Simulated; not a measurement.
# subAg2Se4SnZnsg82n8: the cell at several levels of theory, part 3 of 4

Plane waves. Earlier steps stand in the parts before.

## 4. Relaxing with PBEsol

The cell of step 2 is the starting point.

The input, input.yaml:

```yaml
crystal:
  lattice:
    - [-3.0538520964, 3.0538520964, 5.83506743]
    - [3.0538520964, -3.0538520964, 5.83506743]
    - [3.0538520964, 3.0538520964, -5.83506743]
  atoms:
    - { symbol: Zn, position: [0.75, 0.25, 0.5] }
    - { symbol: Ag, position: [0.25, 0.75, 0.5] }
    - { symbol: Ag, position: [0.0, 0.0, 0.0] }
    - { symbol: Sn, position: [0.5, 0.5, 0.0] }
    - { symbol: Se, position: [0.6271463506, 0.6035865761, 0.4899165035] }
    - { symbol: Se, position: [0.1136700726, 0.1372298471, 0.5100834965] }
    - { symbol: Se, position: [0.8627701529, 0.3728536494, -0.0235597745] }
    - { symbol: Se, position: [0.3964134239, 0.8863299274, 1.0235597745] }
kpoints:
  mp_grid: { grid: [6, 6, 6] }
hamiltonian:
  xc: pbesol
scf:
  occupations: { method: fermi_dirac, width: 0.02 }
relax:
  f_tol: 0.005
  cell: {}
```

Run with:

```bash
> dft run input.yaml --threads 8 --pin off --max-ram 20275MiB --backend cpu --events-out ev --progress --plain --runs-dir out
```

The log of the run:

```text
Warning: RAYON_NUM_THREADS=8 ignored (pool sized by the plan → 8); use --threads N
Engine: dft, x86_64-unknown-linux-gnu
Pseudopotentials: kind: paw
Pseudopotential: Zn, paw, valence charge 12, recommended cutoff 420 eV (normal), Zn.paw
Pseudopotential: Ag, paw, valence charge 19, recommended cutoff 420 eV (normal), Ag.paw
Pseudopotential: Sn, paw, valence charge 14, recommended cutoff 420 eV (normal), Sn.paw
Pseudopotential: Se, paw, valence charge 16, recommended cutoff 420 eV (normal), Se.paw
Functional definition: PBEsol
  exchange = pbesol_x
  correlation = pbesol_c
Crystal: 8 atoms, lattice volume = 217.672 Å³
Basis set: ecut = 420 eV, 4275 PW (Γ), exchange–correlation on 100×100×100 points (8 copies of the dense FFT grid, shifted against one another)
Bands: 77, of which v1, the nominal top of the filled ones, is band 64 counted from 1 (63 counted from 0)
Symmetry: 4 space group operations
Space group: I-4 (ITA 82), of the structure as read, at distance tolerance 6.0e-5 Å
k-points: 36 of 216 (time reversal used)
Non-local potential: Zn, projectors of the file, l = 0: 2, l = 1: 2, l = 2: 3, l = 3: 1
Non-local potential: Ag, projectors of the file, l = 0: 3, l = 1: 2, l = 2: 2, l = 3: 1
Non-local potential: Sn, projectors of the file, l = 0: 2, l = 1: 2, l = 2: 2, l = 3: 2
Non-local potential: Se, projectors of the file, l = 0: 2, l = 1: 2, l = 2: 3, l = 3: 1
PAW form: soft (Blöchl's): semilocal exchange-correlation on the pseudo side does not see the compensation charge
PAW frozen core: Zn, regenerated for the run's functional, and the local potential with it (the file was generated under x = pbe(κ = 0.804, μ = 0.2195149727645171), c = pbe(β = 0.06672455060314922))
PAW frozen core: Ag, regenerated for the run's functional, and the local potential with it (the file was generated under x = pbe(κ = 0.804, μ = 0.2195149727645171), c = pbe(β = 0.06672455060314922))
PAW frozen core: Sn, regenerated for the run's functional, and the local potential with it (the file was generated under x = pbe(κ = 0.804, μ = 0.2195149727645171), c = pbe(β = 0.06672455060314922))
PAW frozen core: Se, regenerated for the run's functional, and the local potential with it (the file was generated under x = pbe(κ = 0.804, μ = 0.2195149727645171), c = pbe(β = 0.06672455060314922))
PAW one-centre angular grid: Zn, 590 points (default); XC on 64 Gauss nodes
PAW one-centre angular grid: Ag, 590 points (default); XC on 64 Gauss nodes
PAW one-centre angular grid: Sn, 590 points (default); XC on 64 Gauss nodes
PAW one-centre angular grid: Se, 590 points (default); XC on 64 Gauss nodes
Initial density: superposition of atomic densities (neutral atoms: chi_scale 0, normalization atom), corrected by the library's trained network
Initial wavefunctions: pseudopotential atomic-orbital guess
Functional: x = pbesol(κ = 0.804, μ = 0.12345679012345678), c = pbesol(β = 0.046)
SCF iter   1: F=—  HF=-45974.433463 eV  |F-HF|=—  |Δ(HF+E_count)|=         —  Δρ=4.38e-3  dr2=4.83e-2  ethr=1.77e-3  ⟨swp⟩=6.0  Hψ=9995  notcnv=0  defer=16
preconditioner: auto → Resta (q_TF=auto, 2.497 Å⁻¹)  ε∞=4.3  [insulator: Δε(μ)=0.108 eV  Ē_g=11.809 eV  σ=0.020 eV  W_gap=0.81  n_scr=60 (ndim 8)  ℏωp=21.4 eV  f_vac=0.165  D(μ)=0.14/eV (n_scr^D=0)  ε∞_Penn≈4.3]
SCF iter   2: F=—  HF=-45974.421203 eV  |F-HF|=—  |Δ(HF+E_count)|=   1.23e-2  Δρ=1.36e-3  dr2=5.20e-3  ethr=3.77e-5  ⟨swp⟩=2.1  Hψ=4505  notcnv=0  defer=250
SCF iter   3: F=—  HF=-45974.420516 eV  |F-HF|=—  |Δ(HF+E_count)|=   6.87e-4  Δρ=7.16e-4  dr2=1.45e-3  ethr=4.07e-6  ⟨swp⟩=2.0  Hψ=3530  notcnv=0  defer=250
SCF iter   4: F=—  HF=-45974.420624 eV  |F-HF|=—  |Δ(HF+E_count)|=   1.09e-4  Δρ=3.45e-4  dr2=2.33e-4  ethr=1.13e-6  ⟨swp⟩=2.0  Hψ=3503  notcnv=0  defer=250
SCF iter   5: F=—  HF=-45974.420635 eV  |F-HF|=—  |Δ(HF+E_count)|=   1.09e-5  Δρ=1.43e-4  dr2=6.02e-5  ethr=1.82e-7  ⟨swp⟩=2.0  Hψ=3550  notcnv=0  defer=250
SCF iter   6: F=—  HF=-45974.420662 eV  |F-HF|=—  |Δ(HF+E_count)|=   2.65e-5  Δρ=6.17e-5  dr2=9.75e-6  ethr=4.71e-8  ⟨swp⟩=2.0  Hψ=3639  notcnv=0  defer=250
SCF iter   7: F=—  HF=-45974.420669 eV  |F-HF|=—  |Δ(HF+E_count)|=   7.42e-6  Δρ=2.13e-5  dr2=9.10e-7  ethr=7.62e-9  ⟨swp⟩=2.1  Hψ=4518  notcnv=0  defer=250
SCF iter   8: F=-45974.420671 eV  HF=-45974.420671 eV  |F-HF|=7.03e-8  |Δ(HF+E_count)|=   1.63e-6  Δρ=4.60e-6  dr2=4.79e-8  ethr=7.81e-11  ⟨swp⟩=3.0  Hψ=10865  notcnv=0
SCF 1 converged in 8 iterations: F = -45974.420671 eV  dr2 = 4.79e-8
relax step   1: F+E_penalty+E_count = -45974.42067093 eV  Δ(F+E_penalty+E_count) = +0.000e0 eV  max|allowed force component| = 6.077e-2 eV/Å  Δτ_max = 0.0000 Å  P = -2.879 GPa  Ω = 217.672 Å³  (8 SCF iters, dr2 threshold 1.00e-7 eV, accepted)
Crystal: 8 atoms, lattice volume = 201.861 Å³
Basis set: ecut = 420 eV, 3943 PW (Γ), exchange–correlation on 100×100×100 points (8 copies of the dense FFT grid, shifted against one another)
Initial density: handed on by an earlier stage of this run
Initial wavefunctions: those handed on with the density
iter 1 solved again at ethr=2.37e-5 eV; its pass at ethr=3.10e-3 eV (dr2=3.04e-2 eV) is discarded
SCF iter   1: F=—  HF=-45974.536578 eV  |F-HF|=—  |Δ(HF+E_count)|=         —  Δρ=3.90e-3  dr2=3.21e-2  ethr=2.37e-5  ⟨swp⟩=3.2  Hψ=12108  notcnv=0
preconditioner: auto → Resta (q_TF=auto, 2.529 Å⁻¹)  ε∞=4.3  [insulator: Δε(μ)=0.101 eV  Ē_g=12.191 eV  σ=0.020 eV  W_gap=0.83  n_scr=60 (ndim 8)  ℏωp=22.2 eV  f_vac=0.127  D(μ)=0.11/eV (n_scr^D=0)  ε∞_Penn≈4.3]
SCF iter   2: F=—  HF=-45974.529345 eV  |F-HF|=—  |Δ(HF+E_count)|=   7.23e-3  Δρ=1.74e-3  dr2=4.30e-3  ethr=2.37e-5  ⟨swp⟩=2.1  Hψ=3909  notcnv=0
SCF iter   3: F=—  HF=-45974.528597 eV  |F-HF|=—  |Δ(HF+E_count)|=   7.49e-4  Δρ=7.79e-4  dr2=1.20e-3  ethr=3.36e-6  ⟨swp⟩=2.0  Hψ=4204  notcnv=0
SCF iter   4: F=—  HF=-45974.528653 eV  |F-HF|=—  |Δ(HF+E_count)|=   5.57e-5  Δρ=4.29e-4  dr2=2.91e-4  ethr=9.41e-7  ⟨swp⟩=2.0  Hψ=4212  notcnv=0
SCF iter   5: F=—  HF=-45974.528573 eV  |F-HF|=—  |Δ(HF+E_count)|=   7.98e-5  Δρ=1.35e-4  dr2=5.99e-5  ethr=2.28e-7  ⟨swp⟩=2.0  Hψ=4106  notcnv=0
SCF iter   6: F=—  HF=-45974.528591 eV  |F-HF|=—  |Δ(HF+E_count)|=   1.85e-5  Δρ=4.41e-5  dr2=5.52e-6  ethr=4.68e-8  ⟨swp⟩=2.0  Hψ=3530  notcnv=0
SCF iter   7: F=-45974.528598 eV  HF=-45974.528598 eV  |F-HF|=1.28e-7  |Δ(HF+E_count)|=   6.82e-6  Δρ=1.31e-5  dr2=4.28e-7  ethr=6.25e-10  ⟨swp⟩=3.0  Hψ=10479  notcnv=0
SCF 2 converged in 7 iterations: F = -45974.528598 eV  dr2 = 4.28e-7
relax step   2: F+E_penalty+E_count = -45974.52859814 eV  Δ(F+E_penalty+E_count) = -1.079e-1 eV  max|allowed force component| = 1.607e-1 eV/Å  Δτ_max = 0.0317 Å  P = +1.024 GPa  Ω = 201.861 Å³  energy of the carried Pulay correction = +3.250e-3 eV  (7 SCF iters, dr2 threshold 8.00e-7 eV, accepted)
Crystal: 8 atoms, lattice volume = 205.438 Å³
Basis set: ecut = 420 eV, 4035 PW (Γ), exchange–correlation on 100×100×100 points (8 copies of the dense FFT grid, shifted against one another)
iter 1 solved again at ethr=3.82e-6 eV; its pass at ethr=3.10e-3 eV (dr2=4.90e-3 eV) is discarded
SCF iter   1: F=—  HF=-45974.548686 eV  |F-HF|=—  |Δ(HF+E_count)|=         —  Δρ=1.70e-3  dr2=4.99e-3  ethr=3.82e-6  ⟨swp⟩=2.7  Hψ=12180  notcnv=0
preconditioner: auto → Resta (q_TF=auto, 2.521 Å⁻¹)  ε∞=4.3  [insulator: Δε(μ)=0.102 eV  Ē_g=12.104 eV  σ=0.020 eV  W_gap=0.83  n_scr=60 (ndim 8)  ℏωp=22.0 eV  f_vac=0.141  D(μ)=0.12/eV (n_scr^D=0)  ε∞_Penn≈4.3]
SCF iter   2: F=—  HF=-45974.547394 eV  |F-HF|=—  |Δ(HF+E_count)|=   1.29e-3  Δρ=7.43e-4  dr2=7.06e-4  ethr=3.82e-6  ⟨swp⟩=2.0  Hψ=4176  notcnv=0
SCF iter   3: F=—  HF=-45974.547213 eV  |F-HF|=—  |Δ(HF+E_count)|=   1.82e-4  Δρ=3.23e-4  dr2=1.51e-4  ethr=5.52e-7  ⟨swp⟩=2.0  Hψ=5089  notcnv=0
SCF iter   4: F=—  HF=-45974.547203 eV  |F-HF|=—  |Δ(HF+E_count)|=   9.32e-6  Δρ=1.25e-4  dr2=2.89e-5  ethr=1.18e-7  ⟨swp⟩=2.0  Hψ=3744  notcnv=0
SCF iter   5: F=—  HF=-45974.547208 eV  |F-HF|=—  |Δ(HF+E_count)|=   4.84e-6  Δρ=5.65e-5  dr2=7.59e-6  ethr=2.26e-8  ⟨swp⟩=2.0  Hψ=3744  notcnv=0
SCF iter   6: F=-45974.547210 eV  HF=-45974.547209 eV  |F-HF|=5.86e-7  |Δ(HF+E_count)|=   1.38e-6  Δρ=1.42e-5  dr2=6.22e-7  ethr=6.25e-10  ⟨swp⟩=3.0  Hψ=10210  notcnv=0
SCF 3 converged in 6 iterations: F = -45974.547210 eV  dr2 = 6.22e-7
relax step   3: F+E_penalty+E_count = -45974.54721004 eV  Δ(F+E_penalty+E_count) = -1.861e-2 eV  max|allowed force component| = 1.053e-2 eV/Å  Δτ_max = 0.0228 Å  P = -0.118 GPa  Ω = 205.438 Å³  energy of the carried Pulay correction = +2.494e-3 eV  (6 SCF iters, dr2 threshold 8.00e-7 eV, accepted)
Crystal: 8 atoms, lattice volume = 205.022 Å³
Basis set: ecut = 420 eV, 4023 PW (Γ), exchange–correlation on 100×100×100 points (8 copies of the dense FFT grid, shifted against one another)
iter 1 solved again at ethr=3.88e-8 eV; its pass at ethr=3.10e-3 eV (dr2=4.97e-5 eV) is discarded
SCF iter   1: F=—  HF=-45974.547592 eV  |F-HF|=—  |Δ(HF+E_count)|=         —  Δρ=1.75e-4  dr2=6.44e-5  ethr=3.88e-8  ⟨swp⟩=2.6  Hψ=10617  notcnv=0
preconditioner: auto → Resta (q_TF=auto, 2.522 Å⁻¹)  ε∞=4.3  [insulator: Δε(μ)=0.106 eV  Ē_g=12.114 eV  σ=0.020 eV  W_gap=0.83  n_scr=60 (ndim 8)  ℏωp=22.0 eV  f_vac=0.138  D(μ)=0.12/eV (n_scr^D=0)  ε∞_Penn≈4.3]
SCF iter   2: F=—  HF=-45974.547590 eV  |F-HF|=—  |Δ(HF+E_count)|=   1.95e-6  Δρ=7.49e-5  dr2=7.16e-6  ethr=3.88e-8  ⟨swp⟩=2.0  Hψ=5005  notcnv=0
SCF iter   3: F=—  HF=-45974.547535 eV  |F-HF|=—  |Δ(HF+E_count)|=   5.52e-5  Δρ=2.84e-5  dr2=1.32e-6  ethr=5.59e-9  ⟨swp⟩=2.0  Hψ=5004  notcnv=0
SCF iter   4: F=—  HF=-45974.547535 eV  |F-HF|=—  |Δ(HF+E_count)|=   6.66e-9  Δρ=1.16e-5  dr2=2.23e-7  ethr=1.04e-9  ⟨swp⟩=2.1  Hψ=4288  notcnv=0
SCF iter   5: F=—  HF=-45974.547535 eV  |F-HF|=—  |Δ(HF+E_count)|=   2.04e-8  Δρ=6.25e-6  dr2=6.99e-8  ethr=3.35e-11  ⟨swp⟩=5.0  Hψ=9668  notcnv=0
SCF iter   6: F=-45974.547535 eV  HF=-45974.547535 eV  |F-HF|=3.01e-9  |Δ(HF+E_count)|=   2.17e-8  Δρ=1.23e-6  dr2=4.39e-9  ethr=3.35e-11  ⟨swp⟩=4.0  Hψ=8462  notcnv=0
SCF 4 converged in 6 iterations: F = -45974.547535 eV  dr2 = 4.39e-9
relax step   4: F+E_penalty+E_count = -45974.54753500 eV  Δ(F+E_penalty+E_count) = -3.250e-4 eV  max|allowed force component| = 1.320e-3 eV/Å  Δτ_max = 0.0019 Å  P = -0.004 GPa  Ω = 205.022 Å³  energy of the carried Pulay correction = +2.581e-3 eV  (6 SCF iters, dr2 threshold 4.29e-8 eV, accepted)
Basis set: ecut = 420 eV, 4023 PW (Γ), exchange–correlation on 96×96×96 points (8 copies of the dense FFT grid, shifted against one another)
Initial wavefunctions: pseudopotential atomic-orbital guess (no wavefunctions were taken with the density)
iter 1 solved again at ethr=9.93e-8 eV; its pass at ethr=3.10e-3 eV (dr2=1.27e-4 eV) is discarded
SCF iter   1: F=—  HF=-45974.544936 eV  |F-HF|=—  |Δ(HF+E_count)|=         —  Δρ=8.17e-5  dr2=2.48e-6  ethr=9.93e-8  ⟨swp⟩=3.8  Hψ=17337  notcnv=0
SCF iter   2: F=—  HF=-45974.544899 eV  |F-HF|=—  |Δ(HF+E_count)|=   3.70e-5  Δρ=6.39e-5  dr2=3.39e-6  ethr=1.94e-9  ⟨swp⟩=2.0  Hψ=5077  notcnv=0
SCF iter   3: F=—  HF=-45974.544900 eV  |F-HF|=—  |Δ(HF+E_count)|=   3.20e-7  Δρ=1.79e-5  dr2=1.45e-7  ethr=1.94e-9  ⟨swp⟩=2.0  Hψ=3613  notcnv=0
SCF iter   4: F=—  HF=-45974.544899 eV  |F-HF|=—  |Δ(HF+E_count)|=   8.89e-8  Δρ=5.26e-6  dr2=4.03e-8  ethr=1.14e-10  ⟨swp⟩=2.2  Hψ=3897  notcnv=0
SCF iter   5: F=—  HF=-45974.544899 eV  |F-HF|=—  |Δ(HF+E_count)|=   1.11e-8  Δρ=1.41e-6  dr2=1.21e-9  ethr=3.15e-11  ⟨swp⟩=2.0  Hψ=5003  notcnv=0
SCF iter   6: F=—  HF=-45974.544899 eV  |F-HF|=—  |Δ(HF+E_count)|=   4.54e-9  Δρ=6.58e-7  dr2=4.58e-10  ethr=1.00e-12  ⟨swp⟩=3.0  Hψ=5322  notcnv=0
SCF iter   7: F=-45974.544899 eV  HF=-45974.544899 eV  |F-HF|=4.37e-11  |Δ(HF+E_count)|=  2.33e-10  Δρ=2.00e-7  dr2=6.14e-11  ethr=1.00e-12  ⟨swp⟩=3.0  Hψ=12122  notcnv=0
SCF 5 converged in 7 iterations: F = -45974.544899 eV  dr2 = 6.14e-11
relax step   5: F+E_penalty+E_count = -45974.54489944 eV  Δ(F+E_penalty+E_count) = +2.636e-3 eV  max|allowed force component| = 1.607e-3 eV/Å  Δτ_max = 0.0000 Å  P = -0.003 GPa  Ω = 205.022 Å³  stress off target by 1.41e-2 GPa  SCF on the basis re-selected at this cell (its energy is not comparable with the rows above)  (7 SCF iters)
basis re-selected at this cell: Δ(F+E_penalty+E_count) = +2.636e-3 eV, ΔP = +0.001 GPa vs the last step (what re-selecting the basis moved, of the pressure what is left beyond the Pulay correction that the steps carried, after the strain that the cell walked since its last selection, with what the two solves' SCF thresholds leave and, on support functions, any second-order correction that the steps lacked; it is no measure of the basis error at this ecutwfc). The dense FFT grid was sized anew with the basis: this SCF ran on 48×48×48 points, the steps before it on 50×50×50, so part of this shift can come from that change (see relax.cell in the input reference). This SCF's stress stands 1.41e-2 GPa from its target on what of the cell is left free (relax.cell.stress_tol is 5.00e-2 GPa) and its largest allowed force component is 1.61e-3 eV/Å (relax.f_tol is 5.00e-3 eV/Å): within both
SCF converged after 7 iterations
Free energy (F): -45974.544899 eV
Harris-Foulkes:  -45974.544899 eV  (|F-HF|=4.37e-11)
Internal energy: -45974.544692 eV  (E = F + TS)
E sigma→0 (E₀):  -45974.544796 eV
Entropy (-TS):   -0.000207 eV (-0.026 meV/atom)
Fermi energy:    7.975726 eV
--- Per-component energies (eV) ---
  E_band       = -2431.094910
  E_kinetic    = 1847.764515
  E_local      = -19626.617497  (includes V_loc(G=0)·N_el)
  E_nonlocal   = -1615.552746
  E_hartree    = 9340.955185
  E_xc         = -1292.206519
  E_vxc        = -1006.312170  (∫ρ·V_xc dr)
  E_paw        = -21003.186455  (= ΣΔE_a)
  E_vpaw       = -712.285830  (= ΣTr[D̂ρ^β])
  E_aug_tail   = -0.002109  (compensation charges beyond the density's cutoff)
  E_ewald      = -13631.460541
  E_core_change = 5.761475  (= ΣΔE_core)
  E_smearing   = -0.000207  (= −TS)
  E_closure    = 0.000000  (closes the sum)
  Σ components = -45974.544899   (vs F -45974.544899, Δ=0.00e0)
--- Forces (eV/Å), atoms counted from 1 ---
  atom   1  Zn    -0.00000000     0.00000000     0.00000000
  atom   2  Ag    -0.00000000     0.00000000     0.00000000
  atom   3  Ag    -0.00000000    -0.00000000     0.00000000
  atom   4  Sn    -0.00000000    -0.00000000     0.00000000
  atom   5  Se     0.00160739     0.00037784     0.00111107
  atom   6  Se    -0.00160739    -0.00037784     0.00111107
  atom   7  Se    -0.00037784     0.00160739    -0.00111107
  atom   8  Se     0.00037784    -0.00160739    -0.00111107
  max |Σ_I F_I| component: 2.15e-17 eV/Å
--- Stress (GPa, compression-positive) ---
       -0.012182       0.000000      -0.000000
       -0.000000      -0.012182      -0.000000
       -0.000000      -0.000000       0.014087
  P = ⅓ Tr σ = -0.0034 GPa (-0.034 kbar)
--- Relaxed structure (4 steps of the walk, 4 accepted, 1 SCFs on fresh bases) ---
  F+E_penalty+E_count = -45974.54489944 eV   max|allowed force component| = 1.607e-3 eV/Å   (the final SCF, on the basis selected at the relaxed cell)
  cell:  # Å, volume = 205.0224 Å³
    - [-2.990419024422202, 2.990419024422202, 5.731617355648718]
    - [2.990419024422202, -2.990419024422202, 5.731617355648718]
    - [2.990419024422202, 2.990419024422202, -5.731617355648718]
  atoms:
    - { symbol: Zn, position: [0.75, 0.25, 0.5] }
    - { symbol: Ag, position: [0.25, 0.75, 0.5] }
    - { symbol: Ag, position: [4.757219321276518e-20, -9.887674472941287e-20, 4.437846604302799e-21] }
    - { symbol: Sn, position: [0.5, 0.5, 4.43784660430694e-21] }
    - { symbol: Se, position: [0.6280585812287911, 0.6064630293841806, 0.49492706090161875] }
    - { symbol: Se, position: [0.11153596848256189, 0.13313152032717235, 0.5050729390983812] }
    - { symbol: Se, position: [0.8668684796728277, 0.37194141877120884, -0.02159555184461051] }
    - { symbol: Se, position: [0.3935369706158194, 0.8884640315174381, 1.0215955518446105] }
```

Wall time 21 s (8 threads of Intel Xeon Platinum 8488C (Sapphire Rapids), shared host); peak memory 1.3 GiB.

Ionic steps:

| step | energy change (meV/atom) | largest force (eV/Å) | pressure (GPa) | volume (Å³/atom) |
| --- | --- | --- | --- | --- |
| 1 | 0.0 | 0.0608 | -2.88 | 27.209 |
| 2 | -13.5 | 0.1607 | 1.02 | 25.233 |
| 3 | -15.8 | 0.0105 | -0.12 | 25.680 |
| 4 | -15.9 | 0.0013 | 0.00 | 25.628 |
| 5 | -15.5 | 0.0016 | 0.00 | 25.628 |

Step 5 solves the same cell on a plane-wave basis chosen anew, so the energy can jump there without a move.

The table lists every geometry solved, with passes on a fresh basis, whose energies don't compare exactly with the rows above.

```
                       before   after   change
                a (Å)   6.108   5.981  -2.08 %
                c (Å)  11.670  11.463  -1.77 %
     volume (Å³/atom)  27.209  25.628  -5.81 %
shortest distance (Å)   2.492   2.445  -1.87 %
          space group     I-4     I-4     same
```

(Part 3 of 4 ends here.)
